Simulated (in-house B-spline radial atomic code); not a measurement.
# Excited states and polarisability of Rg⁵¹⁺ by several methods

How far do the methods of linear response differ for Rg⁵¹⁺? Each gives excitation energies, polarisability and C6.

Method: linear response of a closed shell, each method with its own adiabatic kernel; spin-free one-electron X2C, finite nucleus; B-spline basis; no spin-orbit coupling, no double excitations; only terms of natural parity, (−1)^L, with L up to 3 are computed. Code: in-house B-spline radial atomic code version 1.

## Step 1: The system

- element: roentgenium (Z = 111)
- charge: +51
- configuration: [Kr] 4d10 4f14 (from the isoelectronic series)
- runs: TDHF; PBE; HSE06; BHandHLYP; B97-1

Outer shells as boxes (Hund's rule):

Rg⁵¹⁺
```
[Kr] core
4d [↑↓][↑↓][↑↓][↑↓][↑↓]
4f [↑↓][↑↓][↑↓][↑↓][↑↓][↑↓][↑↓]
```

Rows of excitations, here in order of energy, give L, multiplicity, 0 for full response or 1 for Tamm-Dancoff, hole, particle, weight of that channel, energy (hartree) and multipole strength; threshold is minus the highest occupied level of the method. polarisability lists the dipole (1), quadrupole (2) and octupole (3) values; f_sum adds the dipole strengths of the shells that respond, at most the outer three principal shells; real and imaginary give α at real and imaginary frequencies.

## Step 2: TDHF

The run's settings:

```ini
Z = 111
electrons = 60.0
configuration = [Kr] 4d10 4f14
hamiltonian = x2c
method = hf
box_radius = 2.61
rms_radius = 6.0522139476378785
intervals = 62
```

Started as:

```sh
$ python run_td.py task.json out
```

task.json lists these runs, among others, and the program works through them in turn.

The program writes no log. Results of the run, from its result record (rounded, main fields):

```text
{
  "status": "converged",
  "c6 [hartree bohr^6]": 0.003064411,
  "f_sum": 56.2708,
  "imaginary [hartree, bohr^3]": {
    "u": [0.0, 11.2, 26.2, 45.0, 75.0, 112.0, 169.0, 262.0, 375.0, 562.0, 937.0, 1870.0],
    "alpha": [0.0081255, 0.00782326, 0.0067494, 0.00517981, 0.00330882, 0.00203202, 0.00112075, 0.000553929, 0.000300069, 0.000145856, 5.66639e-05, 1.51722e-05]
  },
  "real [hartree, bohr^3]": {"omega": [3.65, 9.13, 14.6, 20.1, 25.6, 29.2, 32.9], "alpha": [0.00815937, 0.00834352, 0.00871533, 0.00935225, 0.0104374, 0.0116495, 0.0142161]},
  "excitations": [
    [3, 3, 0, "4f", "5s", 1.0, 15.0357, 0.0],
    [3, 3, 1, "4f", "5s", 1.0, 15.0371, 0.0],
    [3, 1, 0, "4f", "5s", 1.0, 15.1264, 0.0074829],
    [3, 1, 1, "4f", "5s", 1.0, 15.1271, 0.0075275],
    [2, 3, 0, "4f", "5p", 0.997, 26.3264, 0.0],
    [2, 3, 1, "4f", "5p", 0.997, 26.3284, 0.0],
    [2, 1, 0, "4f", "5p", 0.998, 26.5091, 0.10657],
    [2, 1, 1, "4f", "5p", 0.998, 26.5111, 0.10771],
    [2, 3, 0, "4d", "5s", 0.996, 35.4139, 0.0],
    [2, 3, 1, "4d", "5s", 0.996, 35.4152, 0.0],
    [2, 1, 0, "4d", "5s", 0.998, 35.5431, 0.11538],
    [2, 1, 1, "4d", "5s", 0.998, 35.5444, 0.11731],
    [1, 3, 0, "4f", "5d", 0.996, 36.0998, 0.0],
    [1, 3, 1, "4f", "5d", 0.997, 36.1026, 0.0],
    [3, 3, 0, "4f", "5d", 0.999, 36.3745, 0.0],
    [3, 3, 1, "4f", "5d", 0.999, 36.3758, 0.0],
    [3, 1, 0, "4f", "5d", 0.999, 36.4665, 0.019769],
    [3, 1, 1, "4f", "5d", 0.999, 36.4672, 0.019787],
    [1, 1, 0, "4f", "5d", 0.999, 36.5147, 0.79672],
    [1, 1, 1, "4f", "5d", 0.999, 36.5246, 0.79765],
    "... 76 more rows left out ..."
  ],
  "polarisability [au]": {"1": 0.008125505, "2": 0.000914947, "3": 0.0001433533},
  "threshold [hartree]": 108.7054,
  "highest [hartree]": ["4f", -108.7054],
  "lowest_empty [hartree]": -91.14444,
  "responding_from_n": 2,
  "orbital_gaps [hartree]": {"4f-5s": 17.56095, "4f-5p": 28.82595, "4f-5d": 38.5863, "4f-5f": 47.00504}
}
```

It took 2.8 s on 1 thread of Intel Xeon Platinum 8488C (Sapphire Rapids), shared host; peak memory 0.18 GiB.

The first dipole-allowed state is 4f→5d ¹P, 993.62 eV (f = 0.797). Without spin-orbit coupling the levels of so heavy an atom are a model. α = 0.008126 bohr³.

The same in eV, as far as full and Tamm-Dancoff orders agree and the box is not felt:

| state | weight | full (eV) | Tamm-Dancoff (eV) | f |
| --- | --- | --- | --- | --- |
| 4f→5s ³F | 1.00 | 409.14 | 409.18 | - |
| 4f→5s ¹F | 1.00 | 411.61 | 411.63 | - |
| 4f→5p ³D | 1.00 | 716.38 | 716.43 | - |
| 4f→5p ¹D | 1.00 | 721.35 | 721.40 | - |
| 4d→5s ³D | 1.00 | 963.66 | 963.70 | - |
| 4d→5s ¹D | 1.00 | 967.18 | 967.21 | - |
| 4f→5d ³P | 1.00 | 982.33 | 982.40 | - |
| 4f→5d ³F | 1.00 | 989.80 | 989.84 | - |
| 4f→5d ¹F | 1.00 | 992.30 | 992.32 | - |
| 4f→5d ¹P | 1.00 | 993.62 | 993.88 | 0.797 |
| 4f→5f ³S | 1.00 | 1207.5 | 1207.6 | - |
| 4f→5f ³D | 1.00 | 1216.3 | 1216.3 | - |
| 4f→5f ¹D | 1.00 | 1222.5 | 1222.6 | - |
| 4d→5p ³P | 0.99 | 1269.8 | 1269.9 | - |

## Step 3: PBE

Changes to the settings of step 2:

```diff
@@ -4,3 +4,3 @@
 hamiltonian = x2c
-method = hf
+method = pbe,pbe
 box_radius = 2.61
```

From the record:

```text
{
  "status": "converged",
  "c6 [hartree bohr^6]": 0.00310753,
  "f_sum": 56.2706,
  "excitations": [
    [3, 3, 0, "4f", "5s", 1.0, 14.1791, 0.0],
    [3, 3, 1, "4f", "5s", 1.0, 14.1797, 0.0],
    [3, 1, 0, "4f", "5s", 1.0, 14.2628, 0.0068305],
    [3, 1, 1, "4f", "5s", 1.0, 14.2631, 0.0068859],
    [2, 3, 0, "4f", "5p", 1.0, 25.535, 0.0],
    [2, 3, 1, "4f", "5p", 1.0, 25.5357, 0.0],
    [2, 1, 0, "4f", "5p", 1.0, 25.6963, 0.092674],
    [2, 1, 1, "4f", "5p", 1.0, 25.6979, 0.093626],
    "... 88 more rows left out ..."
  ],
  "polarisability [au]": {"1": 0.008213861, "2": 0.0009318652, "3": 0.0001476328},
  "threshold [hartree]": 106.7943,
  "highest [hartree]": ["4f", -106.7943],
  "lowest_empty [hartree]": -92.56142,
  "orbital_gaps [hartree]": {"4f-5s": 14.23292, "4f-5p": 25.6072, "4f-5d": 35.42534, "4f-5f": 43.87113}
}
```

It took 2.2 s on 1 thread of Intel Xeon Platinum 8488C (Sapphire Rapids), shared host; peak memory 0.19 GiB.

The first dipole-allowed state is 4f→5d ¹P, 971.29 eV (f = 0.689). Without spin-orbit coupling the levels of so heavy an atom are a model. α = 0.008214 bohr³.

## Step 4: HSE06

Changes to the settings of step 3:

```diff
@@ -4,3 +4,3 @@
 hamiltonian = x2c
-method = pbe,pbe
+method = hse06
 box_radius = 2.61
```

From the record:

```text
{
  "status": "converged",
  "c6 [hartree bohr^6]": 0.003096718,
  "f_sum": 56.2707,
  "excitations": [
    [3, 3, 0, "4f", "5s", 1.0, 14.3998, 0.0],
    [3, 3, 1, "4f", "5s", 1.0, 14.4005, 0.0],
    [3, 1, 0, "4f", "5s", 1.0, 14.4848, 0.0069945],
    [3, 1, 1, "4f", "5s", 1.0, 14.4851, 0.0070466],
    [2, 3, 0, "4f", "5p", 0.999, 25.7433, 0.0],
    [2, 3, 1, "4f", "5p", 1.0, 25.7442, 0.0],
    [2, 1, 0, "4f", "5p", 1.0, 25.9091, 0.096306],
    [2, 1, 1, "4f", "5p", 1.0, 25.9106, 0.097299],
    [2, 3, 0, "4d", "5s", 0.999, 34.1645, 0.0],
    [2, 3, 1, "4d", "5s", 1.0, 34.1652, 0.0],
    [2, 1, 0, "4d", "5s", 1.0, 34.2926, 0.11802],
    [2, 1, 1, "4d", "5s", 1.0, 34.2936, 0.12023],
    "... 84 more rows left out ..."
  ],
  "polarisability [au]": {"1": 0.008191479, "2": 0.0009274498, "3": 0.0001464899},
  "threshold [hartree]": 107.2721,
  "highest [hartree]": ["4f", -107.2721],
  "lowest_empty [hartree]": -92.23209,
  "orbital_gaps [hartree]": {"4f-5s": 15.03997, "4f-5p": 26.38874, "4f-5d": 36.19687, "4f-5f": 44.63724}
}
```

It took 3.5 s on 1 thread of Intel Xeon Platinum 8488C (Sapphire Rapids), shared host; peak memory 0.21 GiB.

The first dipole-allowed state is 4f→5d ¹P, 977.22 eV (f = 0.717). Without spin-orbit coupling the levels of so heavy an atom are a model. α = 0.008191 bohr³.

## Step 5: BHandHLYP

Changes to the settings of step 4:

```diff
@@ -4,3 +4,3 @@
 hamiltonian = x2c
-method = hse06
+method = bhandhlyp
 box_radius = 2.61
```

From the record:

```text
{
  "status": "converged",
  "c6 [hartree bohr^6]": 0.003086189,
  "f_sum": 56.2706,
  "excitations": [
    [3, 3, 0, "4f", "5s", 1.0, 14.5715, 0.0],
    [3, 3, 1, "4f", "5s", 1.0, 14.5725, 0.0],
    [3, 1, 0, "4f", "5s", 1.0, 14.6649, 0.0071314],
    [3, 1, 1, "4f", "5s", 1.0, 14.6653, 0.0071934],
    [2, 3, 0, "4f", "5p", 0.999, 25.8515, 0.0],
    [2, 3, 1, "4f", "5p", 0.999, 25.8527, 0.0],
    [2, 1, 0, "4f", "5p", 1.0, 26.0414, 0.098925],
    [2, 1, 1, "4f", "5p", 1.0, 26.0431, 0.10013],
    [2, 3, 0, "4d", "5s", 0.999, 34.5349, 0.0],
    [2, 3, 1, "4d", "5s", 0.999, 34.5357, 0.0],
    [2, 1, 0, "4d", "5s", 0.999, 34.6683, 0.11677],
    [2, 1, 1, "4d", "5s", 1.0, 34.6694, 0.11895],
    "... 84 more rows left out ..."
  ],
  "polarisability [au]": {"1": 0.00817061, "2": 0.0009238102, "3": 0.0001456414},
  "threshold [hartree]": 107.7707,
  "highest [hartree]": ["4f", -107.7707],
  "lowest_empty [hartree]": -91.90835,
  "orbital_gaps [hartree]": {"4f-5s": 15.86236, "4f-5p": 27.13682, "4f-5d": 36.86218, "4f-5f": 45.25521}
}
```

It took 3 s on 1 thread of Intel Xeon Platinum 8488C (Sapphire Rapids), shared host; peak memory 0.21 GiB.

Lowest ¹P state: 4f→5d ¹P at 979.61 eV, oscillator strength 0.728. Without spin-orbit coupling the levels of so heavy an atom are a model. α = 0.008171 bohr³.

## Step 6: B97-1

Changes to the settings of step 5:

```diff
@@ -4,3 +4,3 @@
 hamiltonian = x2c
-method = bhandhlyp
+method = b97_1
 box_radius = 2.61
```

From the record:

```text
{
  "status": "converged",
  "c6 [hartree bohr^6]": 0.003096467,
  "f_sum": 56.2706,
  "excitations": [
    [3, 3, 0, "4f", "5s", 1.0, 14.3942, 0.0],
    [3, 3, 1, "4f", "5s", 1.0, 14.3948, 0.0],
    [3, 1, 0, "4f", "5s", 1.0, 14.4746, 0.0069799],
    [3, 1, 1, "4f", "5s", 1.0, 14.4748, 0.007027],
    [2, 3, 0, "4f", "5p", 1.0, 25.7556, 0.0],
    [2, 3, 1, "4f", "5p", 1.0, 25.7565, 0.0],
    [2, 1, 0, "4f", "5p", 1.0, 25.9126, 0.095821],
    [2, 1, 1, "4f", "5p", 1.0, 25.914, 0.096752],
    [2, 3, 0, "4d", "5s", 1.0, 34.1116, 0.0],
    [2, 3, 1, "4d", "5s", 1.0, 34.1121, 0.0],
    [2, 1, 0, "4d", "5s", 1.0, 34.2358, 0.11833],
    [2, 1, 1, "4d", "5s", 1.0, 34.2369, 0.1205],
    "... 84 more rows left out ..."
  ],
  "polarisability [au]": {"1": 0.008191087, "2": 0.0009276402, "3": 0.0001465448},
  "threshold [hartree]": 107.2143,
  "highest [hartree]": ["4f", -107.2143],
  "lowest_empty [hartree]": -92.2501,
  "orbital_gaps [hartree]": {"4f-5s": 14.96419, "4f-5p": 26.32861, "4f-5d": 36.12629, "4f-5f": 44.55747}
}
```

Run time: 3 s. Hardware: 1 thread of Intel Xeon Platinum 8488C (Sapphire Rapids), shared host; peak memory 0.21 GiB.

The first dipole-allowed state is 4f→5d ¹P, 977.03 eV (f = 0.713). Without spin-orbit coupling the levels of so heavy an atom are a model. α = 0.008191 bohr³.

## Step 7: Summary of results

| run | threshold (eV) | 4f→5d ¹P (eV) | 4f→5d ³P, Tamm-Dancoff (eV) | α (bohr³) | C6 (hartree bohr⁶) | time |
| --- | --- | --- | --- | --- | --- | --- |
| TDHF | 2958.0 | 993.62 | 982.40 | 0.008126 | 0.003064 | 2.8 s |
| PBE | 2906.0 | 971.29 | 961.24 | 0.008214 | 0.003108 | 2.2 s |
| HSE06 | 2919.0 | 977.22 | 966.91 | 0.008191 | 0.003097 | 3.5 s |
| BHandHLYP | 2932.6 | 979.61 | 967.97 | 0.008171 | 0.003086 | 3 s |
| B97-1 | 2917.4 | 977.03 | 967.09 | 0.008191 | 0.003096 | 3 s |

α runs from 0.00813 (TDHF) to 0.00821 bohr³ (PBE). The semilocal functionals put the threshold at 2906.0 eV, under Hartree-Fock's 2958.0 eV, through self-interaction. The dearest run, HSE06, took 1.6 times as long as PBE. Spin-orbit coupling, absent here, splits and mixes these terms strongly in an ion this highly charged, so they need not match single real levels.
